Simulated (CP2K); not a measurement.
**PM6 run of CH4BFOSi (SMILES O=CB[SiH2]F)**

What is the energy change on altering one bond length of CH4BFOSi at PM6? 

The calculation is run with CP2K 2026.2.

2 further runs of the same task are left out: 2 set aside as unsound or not needed.

## Step 1: The system as given

CH4BFOSi has 9 atoms, charge 0, and is taken as a singlet. As SMILES, `O=CB[SiH2]F`. The shape is that of a PBE0-D4/def2-TZVP optimisation. This is one conformer, not always the lowest.

Bond lengths: O1–C2 1.227 Å, C2–B3 1.522 Å, B3–Si4 2.001 Å, Si4–F5 1.610 Å, C2–H6 1.099 Å, B3–H7 1.195 Å, Si4–H8 1.489 Å, Si4–H9 1.486 Å. Some angles: O1–C2–B3 90.0°, C2–B3–Si4 120.9°, B3–Si4–F5 110.9°, O1–C2–H6 122.9°, B3–C2–H6 147.1°, C2–B3–H7 117.0°, Si4–B3–H7 122.0°, B3–Si4–H8 109.8°, B3–Si4–H9 112.6°, F5–Si4–H8 107.4°.

## Step 2: A single-point energy at PM6

The input, molecule.xyz:

```xyz
9

O     -0.789500     0.780400     1.703800
C     -0.128300     1.442100     0.910400
B      0.628100     0.188700     0.495800
Si    -0.077200    -1.007600    -0.945000
F     -1.360800    -0.349200    -1.659700
H     -0.262400     2.525000     0.778500
H      1.608700    -0.084900     1.121700
H      0.964000    -1.202600    -1.991900
H     -0.494200    -2.338100    -0.430900
```

The input, qs.inp:

```
&GLOBAL
 PROJECT_NAME qs
 RUN_TYPE ENERGY
 PRINT_LEVEL MEDIUM
&END GLOBAL

&FORCE_EVAL
 METHOD QUICKSTEP
 &DFT
  CHARGE 0
  MULTIPLICITY 1
  # Quickstep
  &QS
   METHOD PM6
   EPS_DEFAULT 1.0E-10
   &SE
    &COULOMB
     CUTOFF [angstrom] 50
     RC_RANGE [angstrom] 0
    &END COULOMB
    &EXCHANGE
     CUTOFF [angstrom] 50
     RC_RANGE [angstrom] 0
    &END EXCHANGE
   &END SE
  &END QS
  &POISSON
   PERIODIC NONE
   POISSON_SOLVER ANALYTIC
  &END POISSON
  &SCF
   SCF_GUESS ATOMIC
   EPS_SCF 1.0E-06
   MAX_SCF 80
   &DIAGONALIZATION
    ALGORITHM STANDARD
   &END DIAGONALIZATION
   &MIXING
    METHOD DIRECT_P_MIXING
    ALPHA 0.4
   &END MIXING
  &END SCF
  # extra output
  &PRINT
   &MOMENTS
    PERIODIC F
    REFERENCE COM
    MAX_MOMENT 1
   &END MOMENTS
   &MO ON
    ENERGIES T
    OCCUPATION_NUMBERS T
    NDIGITS 6
    &EACH
     QS_SCF 0
    &END EACH
    ADD_LAST NUMERIC
   &END MO
   &HIRSHFELD OFF
   &END HIRSHFELD
  &END PRINT
 &END DFT
 &SUBSYS
  # vacuum box
  &CELL
   ABC [angstrom] 11 12.9 11.7
   PERIODIC NONE
  &END CELL
  &TOPOLOGY
   COORD_FILE_NAME molecule.xyz
   COORD_FILE_FORMAT XYZ
   &CENTER_COORDINATES
   &END CENTER_COORDINATES
  &END TOPOLOGY
 &END SUBSYS
&END FORCE_EVAL
```

The run is started by

```console
OMP_NUM_THREADS=1 cp2k.psmp qs.inp > qs.out
```

Log:

```text
CP2K| version string:                                       CP2K version 2026.2
[...]
 GLOBAL| Method name                                                        CP2K
[...]
 GLOBAL| Run type                                                         ENERGY
[...]
                             - Atoms:                                          9
[...]
                             - Spherical basis functions:                     29
[...]
 Number of electrons:                                                         28
[...]
     1 P_Mix/Diag. 0.40E+00    0.0     0.73702564       -33.5081653716 -3.35E+01
[...]
    18 DIIS/Diag.  0.22E-06    0.0     0.00000041       -39.1913492440 -6.69E-12
  *** SCF run converged in    18 steps ***
  Core-core repulsion energy [eV]:                           1651.22528158805017
  Core Hamiltonian energy [eV]:                             -1750.21606294866706
  Two-electron integral energy [eV]:                        -1934.92013355034578
  Electronic energy [eV]:                                   -2717.67612972383995
  Total energy [eV]:                                        -1066.45084813579001
  Atomic reference energy [eV]:                              1063.87369591574134
  Heat of formation [kcal/mol]:                               -59.43054674918847
[...]
 SE_DIPOLE| Moment [Debye]         -1.97359913      -0.86850553       0.27435279
 SE_DIPOLE| Derivative [a.u.]       0.00000000       0.00000000       0.00000000
 ENERGY| Total FORCE_EVAL ( QS ) energy [hartree]            -39.191349244034861
[...]
```

Run time: 0.24 s. Hardware: 1 thread of Arm Neoverse V2, shared host.

## Step 3: The distorted shape

The input, molecule.xyz:

```xyz
9

O     -0.596987     0.681654     1.810990
C      0.064213     1.343354     1.017590
B      0.820613     0.089954     0.602990
Si     0.115313    -1.106346    -0.837810
F     -1.360800    -0.349200    -1.659700
H     -0.069887     2.426254     0.885690
H      1.801213    -0.183646     1.228890
H      1.156513    -1.301346    -1.884710
H     -0.301687    -2.436846    -0.323710
```

The input, calc.inp:

```
&GLOBAL
    PROJECT_NAME calc
    RUN_TYPE ENERGY
    PRINT_LEVEL MEDIUM
&END

&FORCE_EVAL
    METHOD QUICKSTEP
    &DFT
        &QS
            METHOD PM6
            EPS_DEFAULT 1.0E-10
            &SE
                &COULOMB
                    CUTOFF [angstrom] 50
                    RC_RANGE [angstrom] 0
                &END
                &EXCHANGE
                    CUTOFF [angstrom] 50
                    RC_RANGE [angstrom] 0
                &END
            &END
        &END
        &POISSON
            PERIODIC NONE
            POISSON_SOLVER ANALYTIC
        &END
        &SCF
            SCF_GUESS ATOMIC
            EPS_SCF 1.0E-06
            MAX_SCF 80
            &DIAGONALIZATION
                ALGORITHM STANDARD
            &END
            &MIXING
                METHOD DIRECT_P_MIXING
                ALPHA 0.4
            &END
        &END
        &PRINT
            &MOMENTS
                PERIODIC F
                REFERENCE COM
                MAX_MOMENT 1
            &END
            &MO ON
                ENERGIES T
                OCCUPATION_NUMBERS T
                NDIGITS 6
                &EACH
                    QS_SCF 0
                &END
                ADD_LAST NUMERIC
            &END
            &HIRSHFELD OFF
            &END
        &END
    &END
    &SUBSYS
        &CELL
            ABC 11.2 12.9 11.7
            PERIODIC NONE
        &END
        &TOPOLOGY
            COORD_FILE_NAME molecule.xyz
            COORD_FILE_FORMAT XYZ
            &CENTER_COORDINATES
            &END
        &END
    &END
&END
```

The run is started by

```console
OMP_NUM_THREADS=1 cp2k.psmp calc.inp > calc.out
```

Log:

```text
CP2K| version string:                                       CP2K version 2026.2
[...]
 GLOBAL| Method name                                                        CP2K
[...]
 GLOBAL| Run type                                                         ENERGY
[...]
                             - Atoms:                                          9
[...]
                             - Spherical basis functions:                     29
[...]
 Number of electrons:                                                         28
[...]
     1 P_Mix/Diag. 0.40E+00    0.0     0.73687732       -33.6394638034 -3.36E+01
[...]
    18 DIIS/Diag.  0.20E-06    0.0     0.00000039       -39.1693005483 -8.53E-12
  *** SCF run converged in    18 steps ***
  Core-core repulsion energy [eV]:                           1620.30583593398319
  Core Hamiltonian energy [eV]:                             -1754.17962912082271
  Two-electron integral energy [eV]:                        -1863.95415884937211
  Electronic energy [eV]:                                   -2686.15670854550899
  Total energy [eV]:                                        -1065.85087261152557
  Atomic reference energy [eV]:                              1063.87369591574134
  Heat of formation [kcal/mol]:                               -45.59478137771323
[...]
 SE_DIPOLE| Moment [Debye]         -3.06407355      -0.41933340      -0.46695924
 SE_DIPOLE| Derivative [a.u.]       0.00000000       0.00000000       0.00000000
 ENERGY| Total FORCE_EVAL ( QS ) energy [hartree]            -39.169300548260061
[...]
```

It took 0.24 s on 1 thread of Arm Neoverse V2, shared host.

## Step 4: Results

Level: PM6.

| quantity | value |
| --- | --- |
| first shape: total energy | -39.19135 Eh |
| first shape: dipole moment | 2.17 D |
| first shape: HOMO energy | -9.62 eV |
| first shape: heat of formation | -59.4 kcal/mol |
| distorted shape: total energy | -39.16930 Eh |
| distorted shape: dipole moment | 3.13 D |
| distorted shape: HOMO energy | -9.82 eV |
| distorted shape: heat of formation | -45.6 kcal/mol |
| energy change with the Si4–F5 bond stretched from 1.610 to 1.851 Å | 0.600 eV |

In words: With the Si4–F5 bond stretched from 1.610 to 1.851 Å the energy rises by 0.60 eV (57.9 kJ/mol). The first shape isn't relaxed at this level, so the change isn't measured from a minimum.
